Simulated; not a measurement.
Predict the output of the script below (the Python package of the program (0.2.0)).

`c2h5nsi.py`
```python
import dft

SETTINGS = {
    "basis": "def2-SVPD",
    "functional": "b3lyp",
}


def single_point(molecule, charge=0, unpaired=0):
    calc = molecule.calculation().basis(gaussian=SETTINGS["basis"]).functional(SETTINGS["functional"])
    if charge:
        calc = calc.charge(charge)
    if unpaired:
        calc = calc.spin("collinear", total=unpaired)
    return calc.run().report["free_energy_ev"]

def without(molecule, index):
    rest = dft.Crystal.molecule()
    for i, site in enumerate(molecule.cartesian_sites):
        if i != index:
            rest = rest.atom(site.symbol, site.position_ang)
    return rest

geometry = (
    dft.Crystal.molecule()
    .atom("C", (-0.0465, 0.4779, -2.2452))
    .atom("C", (0.1554, 0.4139, -1.0887))
    .atom("Si", (0.5102, 0.2444, 0.7161))
    .atom("N", (-0.51, -0.8322, 1.3904))
    .atom("H", (-0.3169, 0.6111, -3.3125))
    .atom("H", (0.3806, 1.5425, 1.4412))
    .atom("H", (1.911, -0.335, 0.9507))
    .atom("H", (-0.4821, -1.7023, 0.8767))
    .atom("H", (-1.5133, -0.4667, 1.2542))
)

whole = single_point(geometry, 0)
hydrogen = single_point(dft.Crystal.molecule().atom("H", (0, 0, 0)), 0, 1)
print(f"E(molecule) = {whole:.5f} eV, E(H) = {hydrogen:.5f} eV")
for index in [4, 6, 8]:
    radical = single_point(without(geometry, index), 0, 1)
    print(f"H{index}: homolysis {(radical + hydrogen - whole):.3f} eV")
```

```console
$ python c2h5nsi.py
E(molecule) = -11517.13161 eV, E(H) = -13.63995 eV
H4: homolysis 5.939 eV
H6: homolysis 4.098 eV
H8: homolysis 4.866 eV
```

Notes:
- These settings explore the input space; basis and method may be short of convergence.
- The geometry is a force-field or estimated start, not a minimum of this method, and the basis set is short of its limit. All parts are taken at fixed geometry, without zero-point energy.
- b3lyp holds the VWN-RPA fit, as in Gaussian; the form of ORCA and Turbomole is b3lyp5.
- Run time: 30 s on 1 thread of Arm Neoverse V1, with other jobs on the host, peak memory 0.32 GiB.
